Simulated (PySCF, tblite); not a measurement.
# C₅H₁₂BNSi: geometry, infrared bands and NMR shifts

Aim: predict the infrared bands and NMR shifts of C₅H₁₂BNSi (`BC[C@@H](CC#C)N[SiH3]`).

Programs: tblite 0.8.0 and PySCF 2.14.0, with density-fitted response routines of our own. Each step states its level of theory. These are calculated values for one molecule in the gas phase, unless marked as measured. Atoms are numbered from 0 throughout.

## 1. Starting geometry

20 atoms, charge 0, multiplicity 1; geometry from: force field or distance geometry start.

Bonds of the start (Å): B0–C1 1.56, C1–C2 1.49, C2–C3 1.54, C3–C4 1.46, C4–C5 1.22, C2–N6 1.41, N6–Si7 1.79, B0–H8 1.18, B0–H9 1.19, C1–H10 1.10, C1–H11 1.13, C2–H12 1.10, C3–H13 1.10, C3–H14 1.13, C5–H15 1.06, N6–H16 1.05, Si7–H17 1.48, Si7–H18 1.49, Si7–H19 1.49.

## 2. Geometry optimisation with GFN2-xTB

What the job is given:

```
{"job": {"kind": "relax", "xc": "GFN2-xTB", "basis": "xTB"}, "charge": 0, "multiplicity": 1}
B     -0.019500    -1.958500    -1.035900
C     -0.730100    -0.753500    -0.334500
C      0.094200     0.468200    -0.123400
C     -0.820900     1.485600     0.572700
C     -1.977000     1.719100    -0.281200
C     -2.928700     1.909900    -1.026800
N      1.296000     0.341600     0.611400
Si     2.466100    -0.798200    -0.118700
H      0.328700    -2.950100    -0.492000
H     -0.226900    -2.060900    -2.206700
H     -1.648000    -0.477100    -0.875400
H     -1.089500    -1.142000     0.668800
H      0.324700     0.889800    -1.115400
H     -0.308100     2.424200     0.813000
H     -1.192000     1.018000     1.528100
H     -3.762600     2.065000    -1.670500
H      1.769100     1.277300     0.677500
H      2.251400    -0.956800    -1.574600
H      2.301500    -2.102200     0.579600
H      3.866300    -0.388700     0.171800
```

Started as:

```sh
> OMP_NUM_THREADS=1 python probes_run.py task.json out
```

One launch serves the whole session: the jobs run in the order shown.

Output:

```text
step      E/eV     max force
  0    -615.53122    2.831
  1    -615.66679    6.584
  2    -615.77984    2.948
  3    -615.88696    0.745
  4    -615.91611    0.438
  5    -615.96242    0.959
  6    -615.98233    0.579
  7    -615.99648    0.255
  8    -616.00989    0.403
  9    -616.02775    0.665
 10    -616.04653    0.592
 11    -616.06436    0.340
 12    -616.08092    0.298
 13    -616.09770    0.499
 14    -616.11384    0.488
 15    -616.12925    0.230
 16    -616.14349    0.250
 17    -616.15382    0.306
 18    -616.16057    0.292
 19    -616.16637    0.178
 20    -616.17187    0.194
 21    -616.17718    0.247
 22    -616.18053    0.455
 23    -616.18649    0.202
 24    -616.19232    0.119
 25    -616.19880    0.254
 26    -616.20491    0.349
 27    -616.21100    0.301
 28    -616.21577    0.154
 29    -616.21949    0.110
 30    -616.22158    0.122
 31    -616.22415    0.110
 32    -616.22639    0.118
 33    -616.22836    0.087
 34    -616.22983    0.098
 35    -616.23106    0.085
 36    -616.23229    0.082
 37    -616.23401    0.103
 38    -616.23662    0.106
 39    -616.23961    0.124
 40    -616.24264    0.124
 41    -616.24588    0.130
 42    -616.24882    0.172
 43    -616.25146    0.128
 44    -616.25365    0.129
 45    -616.25599    0.114
 46    -616.25789    0.120
 47    -616.25989    0.094
 48    -616.26117    0.077
 49    -616.26221    0.080
 50    -616.26346    0.097
 51    -616.26506    0.128
 52    -616.26669    0.118
 53    -616.26789    0.097
 54    -616.26882    0.073
 55    -616.26972    0.083
 56    -616.27124    0.114
 57    -616.27299    0.108
 58    -616.27485    0.088
 59    -616.27656    0.085
 60    -616.27832    0.114
 61    -616.28054    0.138
 62    -616.28415    0.186
 63    -616.28979    0.218
 64    -616.29674    0.256
 65    -616.29890    0.543
 66    -616.30514    0.219
 67    -616.30929    0.168
 68    -616.31314    0.162
 69    -616.31812    0.260
 70    -616.32227    0.209
 71    -616.32563    0.142
 72    -616.32747    0.088
 73    -616.32909    0.098
 74    -616.33114    0.115
 75    -616.33419    0.124
 76    -616.33565    0.107
 77    -616.33753    0.111
 78    -616.34032    0.148
 79    -616.34388    0.133
 80    -616.34681    0.190
 81    -616.34835    0.135
 82    -616.35057    0.170
 83    -616.35271    0.141
 84    -616.35584    0.127
 85    -616.35780    0.146
 86    -616.35933    0.104
 87    -616.36044    0.084
 88    -616.36162    0.089
 89    -616.36282    0.103
 90    -616.36428    0.127
 91    -616.36585    0.088
 92    -616.36756    0.095
 93    -616.36946    0.120
 94    -616.37152    0.139
 95    -616.37360    0.152
 96    -616.37565    0.126
 97    -616.37771    0.113
 98    -616.37955    0.117
 99    -616.38091    0.128
100    -616.38223    0.136
101    -616.38359    0.133
102    -616.38562    0.112
103    -616.38694    0.101
104    -616.38791    0.073
105    -616.38830    0.046
106    -616.38857    0.038
107    -616.38888    0.080
108    -616.38922    0.045
109    -616.38951    0.049
110    -616.38971    0.032
111    -616.38989    0.033
112    -616.39011    0.033
113    -616.39042    0.031
114    -616.39069    0.040
115    -616.39094    0.034
116    -616.39119    0.037
117    -616.39149    0.049
118    -616.39183    0.047
119    -616.39212    0.035
120    -616.39234    0.037
121    -616.39259    0.040
122    -616.39294    0.041
123    -616.39339    0.046
124    -616.39385    0.048
125    -616.39424    0.048
126    -616.39461    0.046
127    -616.39500    0.040
128    -616.39534    0.037
129    -616.39555    0.023
130    -616.39568    0.021
131    -616.39578    0.021
132    -616.39588    0.023
133    -616.39598    0.021
134    -616.39604    0.016
135    -616.39608    0.012
136    -616.39611    0.012
137    -616.39613    0.011
138    -616.39617    0.011
139    -616.39620    0.011
140    -616.39622    0.009
```

The steps of the relaxation: (not every step is listed)

| step | energy from step 0 (eV) | largest force (eV/Å) |
| --- | --- | --- |
| 0 | 0.0000 | 2.8311 |
| 1 | -0.1356 | 6.5837 |
| 2 | -0.2486 | 2.9482 |
| 3 | -0.3557 | 0.7449 |
| 4 | -0.3849 | 0.4377 |
| 5 | -0.4312 | 0.9588 |
| 6 | -0.4511 | 0.5785 |
| 7 | -0.4653 | 0.2549 |
| 8 | -0.4787 | 0.4026 |
| 20 | -0.6407 | 0.1939 |
| 32 | -0.6952 | 0.1180 |
| 44 | -0.7224 | 0.1292 |
| 56 | -0.7400 | 0.1140 |
| 68 | -0.7819 | 0.1622 |
| 80 | -0.8156 | 0.1903 |
| 92 | -0.8363 | 0.0949 |
| 104 | -0.8567 | 0.0727 |
| 116 | -0.8600 | 0.0373 |
| 128 | -0.8641 | 0.0372 |
| 135 | -0.8649 | 0.0120 |
| 136 | -0.8649 | 0.0122 |
| 137 | -0.8649 | 0.0110 |
| 138 | -0.8650 | 0.0106 |
| 139 | -0.8650 | 0.0109 |
| 140 | -0.8650 | 0.0091 |

Distances of close pairs at the start and the end, largest changes first:

| bond | before (Å) | after (Å) | change (Å) |
| --- | --- | --- | --- |
| N6–Si7 | 1.789 | 1.717 | -0.072 |
| C1–C2 | 1.489 | 1.542 | +0.053 |
| C1–H11 | 1.134 | 1.094 | -0.041 |
| N6–H16 | 1.051 | 1.011 | -0.040 |
| C3–H14 | 1.127 | 1.095 | -0.031 |
| C2–N6 | 1.414 | 1.445 | +0.030 |
| C4–C5 | 1.224 | 1.197 | -0.027 |
| Si7–H19 | 1.487 | 1.461 | -0.026 |

The next job starts from the end point, and lists it.

## 3. Harmonic vibrations with GFN2-xTB

What the job is given:

```
{"job": {"kind": "ir", "xc": "GFN2-xTB", "basis": "xTB"}, "charge": 0, "multiplicity": 1}
B     -0.238908    -2.140880    -0.891107
C     -0.774729    -0.904196    -0.086980
C      0.044434     0.390815    -0.256444
C     -0.721300     1.609988     0.290302
C     -1.958242     1.840663    -0.423148
C     -2.983254     2.007704    -1.017986
N      1.324158     0.311648     0.409532
Si     2.628121    -0.599896    -0.235929
H     -0.238173    -3.210557    -0.418252
H      0.077453    -2.001839    -2.008530
H     -1.776861    -0.693691    -0.479502
H     -0.896310    -1.093035     0.983456
H      0.242934     0.548915    -1.321341
H     -0.084218     2.494622     0.202867
H     -0.944887     1.452530     1.350792
H     -3.881903     2.170389    -1.533631
H      1.204932     0.287867     1.413206
H      2.952895     0.008771    -1.525812
H      2.327377    -2.029222    -0.437072
H      3.691334    -0.439916     0.753453
```

Output:

```text
mode    cm-1     km/mol
  1      52.0      0.57
  2      80.6      2.75
  3      95.7      0.10
  4     130.3      6.50
  5     144.7      1.36
  6     202.2      1.03
  7     248.8      0.41
  8     277.9      0.23
  9     299.8      5.30
 10     303.7      0.14
 11     374.1      8.43
 12     418.5     14.71
 13     490.8      6.25
 14     548.6     43.29
 15     560.3    173.26
 16     602.4     65.89
 17     639.8     25.53
 18     655.5     11.88
 19     666.6     33.39
 20     752.6    229.64
 21     783.7     97.68
 22     795.0    251.31
 23     820.8    149.50
 24     852.2    193.61
 25     886.6     49.13
 26     907.9     40.94
 27     992.0     14.96
 28    1015.3     28.24
 29    1040.5     14.14
 30    1049.7     52.74
 31    1098.8     55.75
 32    1150.2     14.34
 33    1171.3     98.64
 34    1196.9     65.13
 35    1221.0     24.16
 36    1262.5     12.97
 37    1316.3      1.77
 38    1330.9     26.48
 39    1380.3    111.04
 40    1447.1      3.09
 41    1457.3      2.72
 42    2152.6    379.59
 43    2261.8    216.55
 44    2276.5    381.66
 45    2294.7     18.82
 46    2637.1     93.15
 47    2668.5    139.14
 48    2923.7     12.11
 49    2931.3      1.72
 50    2941.9     55.46
 51    2960.2     30.09
 52    2962.9     80.34
 53    3399.1      3.77
 54    3416.0      6.33
```

The strongest bands and the atoms that carry them (share of the mass-weighted mode):

| cm⁻¹ | km/mol | atoms |
| --- | --- | --- |
| 560 | 173.3 | N6 32 %, H16 22 %, H18 21 % |
| 753 | 229.6 | H19 52 %, H17 40 % |
| 795 | 251.3 | H19 32 %, H18 27 %, H17 21 % |
| 821 | 149.5 | H18 49 %, H17 31 % |
| 852 | 193.6 | H9 15 %, H8 14 %, B0 12 % |
| 2153 | 379.6 | H18 95 % |
| 2262 | 216.6 | H17 93 % |
| 2276 | 381.7 | H19 93 % |

## 4. Nuclear shieldings: PBE0/pcSseg-1

Same as in step 3 but for these lines:

```diff
@@ -1,2 +1,2 @@
-{"job": {"kind": "ir", "xc": "GFN2-xTB", "basis": "xTB"}, "charge": 0, "multiplicity": 1}
+{"job": {"kind": "nmr", "xc": "PBE0", "basis": "pcSseg-1"}, "charge": 0, "multiplicity": 1}
 B     -0.238908    -2.140880    -0.891107
```

Method: GIAO PBE0/pcSseg-1 NMR shielding, non-relativistic, gas phase.

Output:

```text
coarse grid: 16648 points
cycle   1  E = -566.1317270565  dE =  7.652e-01  |g| = 5.082e-01  |ddm| = 4.098e+00
cycle   2  E = -566.1242258560  dE =  7.501e-03  |g| = 5.551e-01  |ddm| = 1.190e+00
cycle   3  E = -566.1944599476  dE = -7.023e-02  |g| = 9.379e-02  |ddm| = 6.299e-01
cycle   4  E = -566.1961712973  dE = -1.711e-03  |g| = 3.116e-02  |ddm| = 1.160e-01
cycle   5  E = -566.1963716863  dE = -2.004e-04  |g| = 1.213e-02  |ddm| = 3.525e-02
cycle   6  E = -566.1963997381  dE = -2.805e-05  |g| = 5.554e-03  |ddm| = 1.190e-02
cycle   7  E = -566.1964072397  dE = -7.502e-06  |g| = 1.045e-03  |ddm| = 4.561e-03
final grid: 154632 points
cycle   8  E = -566.2423456120  dE = -5.090e-05  |g| = 7.381e-03  |ddm| = 4.534e-02
cycle   9  E = -566.2423416221  dE =  3.990e-06  |g| = 8.553e-03  |ddm| = 1.625e-02
cycle  10  E = -566.2423594700  dE = -1.785e-05  |g| = 1.053e-03  |ddm| = 8.917e-03
cycle  11  E = -566.2423597264  dE = -2.564e-07  |g| = 2.513e-04  |ddm| = 1.300e-03
cycle  12  E = -566.2423597389  dE = -1.247e-08  |g| = 8.803e-05  |ddm| = 2.878e-04
cycle  13  E = -566.2423597405  dE = -1.647e-09  |g| = 3.106e-05  |ddm| = 9.427e-05
cycle  14  E = -566.2423597407  dE = -1.810e-10  |g| = 1.530e-05  |ddm| = 2.946e-05
converged SCF energy = -566.2423597407

GIAO shielding tensors (ppm)
atom      isotropic    diamagn.    paramagn.     s11        s22        s33       span
  0 B       15.989     192.431    -176.442    -60.227    -21.224    129.418    189.645
  1 C      140.424     252.319    -111.895    113.867    132.960    174.446     60.579
  2 C      125.613     245.306    -119.693    107.493    126.302    143.043     35.550
  3 C      152.785     248.176     -95.391    131.005    150.463    176.888     45.883
  4 C       98.433     261.098    -162.665     -2.080      3.434    293.946    296.026
  5 C      109.632     257.806    -148.174     37.106     40.155    251.637    214.531
  6 N      218.365     324.537    -106.173    188.798    206.894    259.402     70.604
  7 Si     407.930     880.741    -472.811    360.096    389.315    474.379    114.283
  8 H       23.867      30.128      -6.262     16.969     26.568     28.063     11.094
  9 H       23.993      30.784      -6.791     15.171     27.084     29.725     14.554
 10 H       29.326      32.070      -2.745     24.170     29.313     34.493     10.323
 11 H       30.029      33.051      -3.022     27.804     28.117     34.166      6.362
 12 H       28.478      33.628      -5.150     24.719     29.115     31.600      6.881
 13 H       28.822      27.784       1.039     23.684     28.969     33.814     10.130
 14 H       29.658      29.310       0.348     25.537     29.883     33.553      8.017
 15 H       30.197      34.316      -4.119     24.900     25.051     40.639     15.739
 16 H       32.252      34.997      -2.745     24.125     31.908     40.722     16.597
 17 H       27.358      29.788      -2.431     23.614     25.705     32.754      9.140
 18 H       28.165      29.655      -1.489     24.970     26.746     32.780      7.810
 19 H       27.302      28.930      -1.628     23.630     25.243     33.034      9.404
```

Wall time 71 s (1 thread of Arm Neoverse N1, shared host); peak memory 0.93 GiB.

Shifts follow as δ = σ(reference) − σ, with reference shieldings (ppm) from runs at the same level and on the same kind of geometry: 1H TMS 31.72, 13C TMS 186.9, 29Si TMS 349.2, 15N NH3 267.7, 11B BF3·OEt2 100.1. The references are single molecules in the gas phase, so shifts against H2O, NH3, PH3, H3PO4 or CFCl3 are not on the usual liquid scales and can be off by tens of ppm. Atoms listed in one row are averaged.

| atoms | environment | σ (ppm) | δ (ppm) | δ scaled to CDCl3 |
| --- | --- | --- | --- | --- |
| C4 | alkyne carbon | 98.4 | 88.5 | 84.5 |
| C5 | terminal alkyne carbon | 109.6 | 77.3 | 73.5 |
| C2 | sp3 CH bonded to N | 125.6 | 61.3 | 57.9 |
| C1 | sp3 CH2 bonded to B | 140.4 | 46.5 | 43.5 |
| C3 | propargylic sp3 CH2 | 152.8 | 34.1 | 31.4 |
| H8, H9 | hydrogen on a boron bonded to C | 23.93 | 7.79 | – |
| H17, H18, H19 | hydrogen on a silicon bonded to N | 27.61 | 4.11 | – |
| H12 | hydrogen on an sp3 CH bonded to N | 28.48 | 3.24 | 3.16 |
| H13 | hydrogen on a propargylic sp3 CH2 | 28.82 | 2.89 | 2.83 |
| H10 | hydrogen on an sp3 CH2 bonded to B | 29.33 | 2.39 | 2.36 |
| H14 | hydrogen on a propargylic sp3 CH2 | 29.66 | 2.06 | 2.05 |
| H11 | hydrogen on an sp3 CH2 bonded to B | 30.03 | 1.69 | 1.70 |
| H15 | hydrogen on a terminal alkyne carbon | 30.20 | 1.52 | 1.54 |
| H16 | hydrogen on a nitrogen bonded to C, Si | 32.25 | -0.53 | – |
| B0 | boron bonded to C, 2 H | 16.0 | 84.1 | – |
| N6 | nitrogen bonded to C, Si, H | 218.4 | 49.4 | – |
| Si7 | silicon bonded to N, 3 H | 407.9 | -58.8 | – |

The scaled column applies a straight-line fit of computed shieldings to shifts measured in CDCl3 (root-mean-square error 0.16 ppm for H, 1.9 ppm for C).

The run also stored atomic charges by several schemes (e):

| atoms | Mulliken | IAO | Hirshfeld | ESP fit |
| --- | --- | --- | --- | --- |
| B0 | 0.13 | 0.04 | 0.14 | 0.39 |
| C1 | -0.34 | -0.42 | -0.15 | -0.43 |
| C2 | -0.11 | 0.03 | 0.03 | 0.50 |
| C3 | -0.07 | -0.28 | -0.06 | -0.51 |
| C4 | 0.15 | -0.02 | -0.03 | 0.18 |
| C5 | -0.39 | -0.26 | -0.12 | -0.56 |
| N6 | -0.63 | -0.68 | -0.24 | -0.88 |
| Si7 | 0.59 | 0.75 | 0.35 | 0.57 |

Mayer bond orders: B0–C1 1.00, C1–C2 0.99, C2–C3 1.02, C3–C4 1.09, C4–C5 2.53, C2–N6 0.94, N6–Si7 1.01.

## 5. Results

| quantity | value |
| --- | --- |
| strongest single infrared mode (GFN2-xTB) | 2276 cm⁻¹, 382 km/mol |
| zero-point energy (GFN2-xTB) | 95.1 kcal/mol |
| 13C shifts against TMS (PBE0/pcSseg-1) | 88.5, 77.3, 61.3, 46.5, 34.1 ppm |
| 1H shifts against TMS (PBE0/pcSseg-1, means over atoms taken as alike) | 7.79, 4.11, 3.24, 2.89, 2.39, 2.06, 1.69, 1.52, -0.53 ppm |
| 11B shifts against BF3·OEt2 (PBE0/pcSseg-1) | 84.1 ppm |
| 15N shifts against NH3 (PBE0/pcSseg-1) | 49.4 ppm |
| 29Si shifts against TMS (PBE0/pcSseg-1) | -58.8 ppm |

In words: Over 140 steps the energy fell by 0.865 eV; of the close pairs, N6–Si7 changed most, 1.789 to 1.717 Å. No mode is imaginary among the 54: a minimum at this level. The strongest single mode, at 2276 cm⁻¹, moves mainly H19. Unscaled tight-binding wavenumbers are off by several per cent, some by more. Its intensities can rank the bands wrongly. At PBE0/pcSseg-1: The largest span, 296 ppm, is at C4, where the paramagnetic term is -163 ppm.
